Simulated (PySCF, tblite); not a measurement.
# Cl₆H₁₃In₁₀N₅S₁₂ (-2): electronic excitations

Aim: compute the electronic excitations of Cl₆H₁₃In₁₀N₅S₁₂ (-2).

Computed with tblite 0.8.0 and PySCF 2.14.0 and routines of our own; the level stands in each step. Atoms count from 0.

### Step 1. The system as given

46 atoms, charge -2, multiplicity 1; geometry from: force field, distance geometry or constructed start.

### Step 2. Relaxing the molecule with GFN2-xTB

Job settings and geometry (Å):

```
{"job": {"kind": "relax", "xc": "GFN2-xTB", "basis": "xTB"}, "charge": -2, "multiplicity": 1}
In     1.039400    -2.593200    -1.518100
In    -2.490100    -2.588800    -1.523400
In     2.800400    -1.577100     1.359700
In    -0.726900    -1.570400     1.352500
In     1.033500     3.506600    -1.513100
In     2.791900     0.457700    -1.519100
In    -0.726100     0.459900    -1.519800
In     1.037900     1.477500     1.360200
In    -2.484200     1.472700     1.358300
In    -0.729000     0.457400     4.235500
Cl     2.793100    -1.576000    -2.237400
N     -0.728700    -1.576800    -2.235300
N      1.031100    -2.590700     0.644900
Cl    -2.484700    -2.592000     0.637200
N      2.793000     0.463300     0.640100
Cl    -0.728100    -1.574200     3.521400
N     -0.725800     0.460100     0.640800
Cl     1.033400     3.504400     0.638900
N      1.033900     1.476600    -2.232800
Cl     1.037300     1.475700     3.517800
Cl    -2.489200     1.478600     3.516600
H      1.033600    -3.570400     0.986400
S     -4.500300     0.315000     0.542000
H     -5.147400     1.521500     0.226700
S      1.035000    -4.917500    -2.339000
H      1.198900    -4.504300    -3.670700
S     -2.486200    -4.917800    -2.340600
H     -3.883500    -4.911300    -2.516600
S     -2.742400     1.623000    -2.341900
H     -2.390000     1.392300    -3.679400
S      4.815500     1.623200    -2.341000
H      5.664100     0.707600    -1.698200
S      2.794200    -1.574700     3.826800
H      3.940000    -2.395900     3.884000
S      3.052400     4.674000    -2.343200
H      2.281900     5.639300    -3.018600
S      4.811100    -2.739100     0.531300
H      5.666300    -1.854000     1.220400
S     -0.981200     4.668300    -2.340000
H     -1.015400     5.527700    -1.218900
S     -0.726300     0.455900     6.707700
H     -2.001600    -0.127100     6.759200
S     -2.482000     3.804500     0.531800
H     -3.389600     4.210400     1.531100
S     -4.507400    -1.425300    -2.337500
H     -4.153700    -1.656100    -3.686200
```

Launch:

```
> OMP_NUM_THREADS=8 python large_run.py task.json out
```

The driver reads the jobs from task.json and runs them one after another.

The log of the run:

```text
step      E/eV     max force
  0   -2747.15551    5.287
  1   -2750.58955    3.493
  2   -2753.29736    1.245
  3   -2753.65713    1.175
  4   -2754.00237    0.651
  5   -2754.09283    0.553
  6   -2754.19304    0.426
  7   -2754.26818    0.564
  8   -2754.34091    0.651
  9   -2754.42399    0.673
 10   -2754.54212    0.690
 11   -2754.68063    0.688
 12   -2754.80171    0.714
 13   -2754.92176    0.703
 14   -2755.03104    0.561
 15   -2755.10548    0.521
 16   -2755.17097    0.405
 17   -2755.20791    0.330
 18   -2755.23616    0.256
 19   -2755.25923    0.300
 20   -2755.27981    0.332
 21   -2755.30265    0.446
 22   -2755.32853    0.375
 23   -2755.35249    0.261
 24   -2755.37355    0.284
 25   -2755.39020    0.262
 26   -2755.40623    0.272
 27   -2755.42581    0.216
 28   -2755.44574    0.235
 29   -2755.46108    0.220
 30   -2755.47461    0.222
 31   -2755.48986    0.215
 32   -2755.50627    0.257
 33   -2755.52313    0.292
 34   -2755.53944    0.248
 35   -2755.55640    0.246
 36   -2755.57572    0.240
 37   -2755.59173    0.310
 38   -2755.61154    0.377
 39   -2755.63027    0.300
 40   -2755.66877    0.317
 41   -2755.68221    0.339
 42   -2755.71606    0.454
 43   -2755.73101    0.296
 44   -2755.75674    0.273
 45   -2755.78784    1.007
 46   -2755.82644    0.240
 47   -2755.84603    0.232
 48   -2755.90395    0.807
 49   -2755.94516    0.412
 50   -2755.98291    0.434
 51   -2756.01682    0.396
 52   -2756.05408    0.349
 53   -2756.09316    0.397
 54   -2756.12594    0.590
 55   -2756.16331    0.385
 56   -2756.19801    0.287
 57   -2756.23138    0.290
 58   -2756.26197    0.319
 59   -2756.28887    0.312
 60   -2756.31991    0.321
 61   -2756.35369    0.353
 62   -2756.38573    0.285
 63   -2756.41081    0.335
 64   -2756.43209    0.262
 65   -2756.44605    0.575
 66   -2756.46316    0.236
 67   -2756.47635    0.214
 68   -2756.49449    0.151
 69   -2756.50156    0.145
 70   -2756.51080    0.130
 71   -2756.51665    0.134
 72   -2756.52428    0.159
 73   -2756.53208    0.237
 74   -2756.54081    0.249
 75   -2756.54851    0.188
 76   -2756.55509    0.132
 77   -2756.56060    0.125
 78   -2756.56513    0.135
 79   -2756.56874    0.113
 80   -2756.57208    0.107
 81   -2756.57533    0.088
 82   -2756.57844    0.110
 83   -2756.58152    0.113
 84   -2756.58476    0.100
 85   -2756.58816    0.104
 86   -2756.59137    0.104
 87   -2756.59412    0.114
 88   -2756.59684    0.091
 89   -2756.60002    0.087
 90   -2756.60383    0.114
 91   -2756.60694    0.113
 92   -2756.60962    0.085
 93   -2756.61240    0.076
 94   -2756.61584    0.095
 95   -2756.61909    0.093
 96   -2756.62181    0.092
 97   -2756.62410    0.091
 98   -2756.62708    0.101
 99   -2756.63117    0.116
100   -2756.63497    0.101
101   -2756.63726    0.085
102   -2756.63955    0.078
103   -2756.64176    0.104
104   -2756.64433    0.112
105   -2756.64695    0.122
106   -2756.65011    0.099
107   -2756.65301    0.089
108   -2756.65587    0.075
109   -2756.65805    0.078
110   -2756.65992    0.071
111   -2756.66143    0.114
112   -2756.66315    0.066
113   -2756.66475    0.069
114   -2756.66631    0.085
115   -2756.66792    0.078
116   -2756.67000    0.082
117   -2756.67170    0.060
118   -2756.67296    0.058
119   -2756.67409    0.064
120   -2756.67549    0.085
121   -2756.67718    0.114
122   -2756.67908    0.095
123   -2756.68120    0.100
124   -2756.68256    0.083
125   -2756.68443    0.081
126   -2756.68589    0.064
127   -2756.68710    0.055
128   -2756.68806    0.069
129   -2756.68902    0.081
130   -2756.69027    0.076
131   -2756.69204    0.094
132   -2756.69317    0.076
133   -2756.69461    0.058
134   -2756.69598    0.061
135   -2756.69746    0.081
136   -2756.69894    0.086
137   -2756.70050    0.071
138   -2756.70175    0.096
139   -2756.70284    0.061
140   -2756.70358    0.059
141   -2756.70422    0.048
142   -2756.70495    0.049
143   -2756.70557    0.052
144   -2756.70612    0.044
145   -2756.70665    0.040
146   -2756.70722    0.043
147   -2756.70775    0.034
148   -2756.70820    0.044
149   -2756.70865    0.043
150   -2756.70917    0.052
151   -2756.70983    0.056
152   -2756.71064    0.053
153   -2756.71148    0.044
154   -2756.71219    0.043
155   -2756.71280    0.037
156   -2756.71327    0.032
157   -2756.71372    0.037
158   -2756.71431    0.042
159   -2756.71511    0.054
160   -2756.71597    0.046
161   -2756.71671    0.045
162   -2756.71734    0.043
163   -2756.71794    0.056
164   -2756.71864    0.049
165   -2756.71941    0.051
166   -2756.72010    0.052
167   -2756.72091    0.050
168   -2756.72180    0.049
169   -2756.72251    0.051
170   -2756.72316    0.078
171   -2756.72381    0.043
172   -2756.72493    0.053
173   -2756.72559    0.051
174   -2756.72667    0.055
175   -2756.72770    0.058
176   -2756.72875    0.068
177   -2756.72976    0.054
178   -2756.73059    0.113
179   -2756.73182    0.062
180   -2756.73292    0.059
181   -2756.73502    0.086
182   -2756.73614    0.061
183   -2756.73765    0.088
184   -2756.73832    0.084
185   -2756.73898    0.055
186   -2756.73963    0.050
187   -2756.74128    0.059
188   -2756.74204    0.062
189   -2756.74291    0.047
190   -2756.74352    0.046
191   -2756.74418    0.045
192   -2756.74479    0.055
193   -2756.74552    0.048
194   -2756.74636    0.031
195   -2756.74691    0.036
196   -2756.74750    0.041
197   -2756.74801    0.040
198   -2756.74864    0.042
199   -2756.74940    0.046
200   -2756.75021    0.046
201   -2756.75095    0.057
202   -2756.75153    0.082
203   -2756.75232    0.051
204   -2756.75335    0.041
205   -2756.75406    0.053
206   -2756.75474    0.061
207   -2756.75533    0.053
208   -2756.75609    0.041
209   -2756.75694    0.057
210   -2756.75788    0.053
211   -2756.75876    0.063
212   -2756.75952    0.057
213   -2756.76018    0.057
214   -2756.76074    0.063
215   -2756.76124    0.050
216   -2756.76174    0.030
217   -2756.76233    0.049
218   -2756.76268    0.049
219   -2756.76339    0.040
220   -2756.76390    0.038
221   -2756.76441    0.041
222   -2756.76493    0.048
223   -2756.76552    0.046
224   -2756.76608    0.051
225   -2756.76659    0.047
226   -2756.76701    0.041
227   -2756.76733    0.032
228   -2756.76758    0.026
229   -2756.76783    0.030
230   -2756.76811    0.038
231   -2756.76843    0.042
232   -2756.76863    0.060
233   -2756.76892    0.033
234   -2756.76911    0.026
235   -2756.76949    0.031
236   -2756.76973    0.031
237   -2756.77003    0.030
238   -2756.77022    0.027
239   -2756.77043    0.034
240   -2756.77068    0.046
241   -2756.77102    0.049
242   -2756.77141    0.038
243   -2756.77179    0.027
244   -2756.77211    0.026
245   -2756.77239    0.030
246   -2756.77265    0.029
247   -2756.77292    0.031
248   -2756.77318    0.026
249   -2756.77340    0.046
250   -2756.77365    0.033
251   -2756.77392    0.035
252   -2756.77442    0.037
253   -2756.77478    0.043
254   -2756.77535    0.059
255   -2756.77583    0.055
256   -2756.77632    0.047
257   -2756.77679    0.036
258   -2756.77725    0.056
259   -2756.77765    0.068
260   -2756.77822    0.041
261   -2756.77896    0.064
262   -2756.77972    0.048
263   -2756.78031    0.048
264   -2756.78092    0.041
265   -2756.78135    0.031
266   -2756.78181    0.043
267   -2756.78225    0.050
268   -2756.78259    0.046
269   -2756.78292    0.053
270   -2756.78325    0.052
271   -2756.78372    0.036
272   -2756.78407    0.045
273   -2756.78453    0.044
274   -2756.78492    0.043
275   -2756.78528    0.034
276   -2756.78557    0.032
277   -2756.78583    0.045
278   -2756.78610    0.035
279   -2756.78644    0.027
280   -2756.78666    0.028
281   -2756.78689    0.025
282   -2756.78709    0.025
283   -2756.78733    0.024
284   -2756.78759    0.024
285   -2756.78787    0.025
286   -2756.78813    0.025
287   -2756.78833    0.019
```

Wall time 54 s (8 threads of Arm Neoverse V1, shared host); peak memory 0.17 GiB.

Along the way:

```
step  energy from step 0 (eV)  largest force (eV/Å)
   0                   0.0000                5.2875
   1                  -3.4340                3.4933
   2                  -6.1418                1.2453
   3                  -6.5016                1.1749
   4                  -6.8469                0.6515
   5                  -6.9373                0.5526
   6                  -7.0375                0.4262
   7                  -7.1127                0.5632
   8                  -7.1854                0.6511
  33                  -8.3676                0.2925
  58                  -9.1065                0.3186
  83                  -9.4260                0.1130
 108                  -9.5004                0.0753
 133                  -9.5391                0.0572
 158                  -9.5588                0.0422
 183                  -9.5821                0.0872
 208                  -9.6006                0.0413
 233                  -9.6134                0.0327
 258                  -9.6217                0.0560
 283                  -9.6318                0.0239
 284                  -9.6321                0.0238
 285                  -9.6324                0.0256
 286                  -9.6326                0.0254
 287                  -9.6328                0.0195
```

Distances of close pairs at the start and the end, largest changes first:

```
    bond  before (Å)  after (Å)  change (Å)
 In9–S32       4.088      2.629      -1.459
 In3–N11       3.588      2.328      -1.260
 In7–N18       3.593      2.394      -1.199
 In5–In7       3.522      3.099      -0.424
In9–Cl20       2.158      2.513      +0.355
 In0–In3       3.522      3.182      -0.340
 In3–In6       3.517      3.184      -0.333
In1–Cl13       2.161      2.493      +0.332
```

The final coordinates are the input of the step that follows.

### Step 3. Infrared spectrum with GFN2-xTB

Job settings and geometry (Å):

```
{"job": {"kind": "ir", "xc": "GFN2-xTB", "basis": "xTB"}, "charge": -2, "multiplicity": 1}
In     1.017060    -2.859870    -1.441050
In    -2.573904    -2.693560    -1.909384
In     2.864017    -1.392668     1.408300
In    -0.812863    -1.580034     0.825647
In     1.177654     3.620007    -1.772327
In     3.125465     0.639573    -1.314338
In    -0.581787     0.442436    -1.622845
In     1.129816     1.474516     0.904178
In    -2.516831     1.533017     1.302471
In     0.014934     0.011882     4.166042
Cl     2.707106    -1.506791    -2.478194
N     -0.754518    -1.680752    -1.499196
N      1.108504    -2.571328     0.728814
Cl    -2.831330    -2.919441     0.559767
N      2.987667     0.560241     0.788546
Cl    -1.114542    -1.978007     3.221562
N     -0.758603     0.499062     0.701235
Cl     1.403440     3.897470     0.660448
N      1.173014     1.537372    -1.488848
Cl     1.068741     2.014436     3.311966
Cl    -2.155239     1.206900     3.743252
H      1.116337    -3.472062     1.212725
S     -4.677191     0.491777     1.003491
H     -4.324831    -0.263785    -0.031194
S      1.345875    -5.107247    -2.186210
H      0.063412    -5.337949    -2.412369
S     -2.490292    -4.990670    -2.666793
H     -3.774334    -4.895588    -2.948328
S     -2.600237     1.537201    -2.374330
H     -2.031221     2.726773    -2.560631
S      5.176251     1.328100    -2.340483
H      4.986469     2.605644    -2.055668
S      2.335125    -1.199724     3.920678
H      1.830610    -2.425953     4.059124
S      3.131097     4.551169    -2.849018
H      2.474916     5.686470    -3.000135
S      4.783218    -2.799588     1.012649
H      5.316444    -1.893551     0.205303
S     -0.790931     4.902558    -2.353981
H     -1.308925     4.756244    -1.138945
S     -0.168134    -0.126427     6.567408
H     -1.484942    -0.033115     6.508061
S     -2.434735     3.938529     1.036538
H     -3.448642     3.868890     0.184488
S     -4.554102    -1.669883    -2.823566
H     -4.150897    -0.412374    -2.764405
```

The log of the run:

```text
mode    cm-1     km/mol
  1       8.8      0.10
  2      20.1      0.39
  3      21.5      2.56
  4      25.8      1.01
  5      27.6      0.06
  6      29.6      0.44
  7      33.1      0.58
  8      35.2      1.03
  9      37.6      0.20
 10      39.7      0.23
 11      40.6      0.77
 12      42.2      0.11
 13      44.1      1.19
 14      45.4      1.67
 15      47.1      3.15
 16      50.9      2.82
 17      51.7      1.89
 18      52.5      6.29
 19      53.4      0.52
 20      55.4      2.11
 21      56.8      2.05
 22      58.3      2.35
 23      63.7      1.89
 24      64.6      2.23
 25      66.3      2.99
 26      67.4      0.63
 27      68.4      2.61
 28      70.0      3.24
 29      72.5      0.76
 30      75.7      6.95
 31      75.9      4.62
 32      76.8      7.45
 33      80.0      3.23
 34      81.9      3.58
 35      82.8      0.94
 36      83.9      1.87
 37      87.9      8.85
 38      88.4      1.22
 39      92.6      0.31
 40      93.6      8.25
 41      94.4      7.69
 42      96.6      2.69
 43     100.1     23.79
 44     102.1      2.51
 45     105.6      1.09
 46     107.6      5.17
 47     113.5      1.34
 48     116.5     21.16
 49     116.7      7.98
 50     118.3     17.20
 51     124.3      0.53
 52     128.3      0.73
 53     130.6      6.24
 54     133.6      4.36
 55     135.8     10.36
 56     139.1      4.74
 57     143.0      3.31
 58     146.6     34.11
 59     154.0      1.60
 60     157.6      1.92
 61     163.7     22.44
 62     177.9     15.45
 63     195.3     12.96
 64     197.0      4.31
 65     204.6     13.65
 66     212.8      2.64
 67     214.0     21.25
 68     219.4     14.45
 69     221.8     26.31
 70     223.4     16.88
 71     231.0     19.78
 72     241.1     27.60
 73     243.0     11.75
 74     248.7     24.16
 75     251.3      9.83
 76     254.7     21.53
 77     262.8     16.72
 78     267.3    277.67
 79     289.7     24.36
 80     296.4      7.74
 81     301.4      4.61
 82     304.3     14.86
 83     306.7     12.37
 84     313.1     21.69
 85     318.3     54.06
 86     320.6     76.97
 87     322.6     16.00
 88     324.8     53.16
 89     326.9     81.97
 90     328.5     22.92
 91     329.7     11.08
 92     330.8      7.73
 93     348.2     72.43
 94     351.1     53.22
 95     367.1     30.83
 96     401.8    111.82
 97     424.6      5.35
 98     438.9    141.57
 99     442.6      5.75
100     447.1    181.76
101     453.4    293.06
102     472.3    225.21
103     489.5    153.54
104     509.5    150.88
105     518.9     19.97
106     540.2    169.05
107     574.7      8.32
108     590.8     54.98
109     597.4     22.03
110     599.2     61.07
111     601.4      6.23
112     605.1      3.66
113     607.3     35.79
114     611.1     46.50
115     612.2     32.00
116     616.2     22.55
117     632.1     34.22
118     761.6     59.58
119     773.0     50.21
120    2309.7     10.75
121    2351.6     65.30
122    2353.3     13.56
123    2380.8     82.95
124    2411.1     94.00
125    2415.0     61.07
126    2441.8     87.92
127    2456.1     73.65
128    2456.7     90.43
129    2458.3     54.92
130    2469.9     80.89
131    2488.0     70.41
132    3219.7     11.67
```

Wall time 39 s (8 threads of Arm Neoverse V1, shared host); peak memory 0.16 GiB.

Which atoms move in the most intense modes:

```
cm⁻¹  km/mol                                   atoms
 267   277.7                                N16 56 %
 439   141.6            N18 46 %, N14 27 %, H33 13 %
 447   181.8                      N11 44 %, N16 33 %
 453   293.1  N11 31 %, N16 24 %, N14 20 %, N18 14 %
 472   225.2                      N11 56 %, N16 32 %
 490   153.5                      N16 64 %, N11 24 %
 510   150.9                                N18 85 %
 540   169.1                                N14 86 %
```

[end of part 1 of 2]
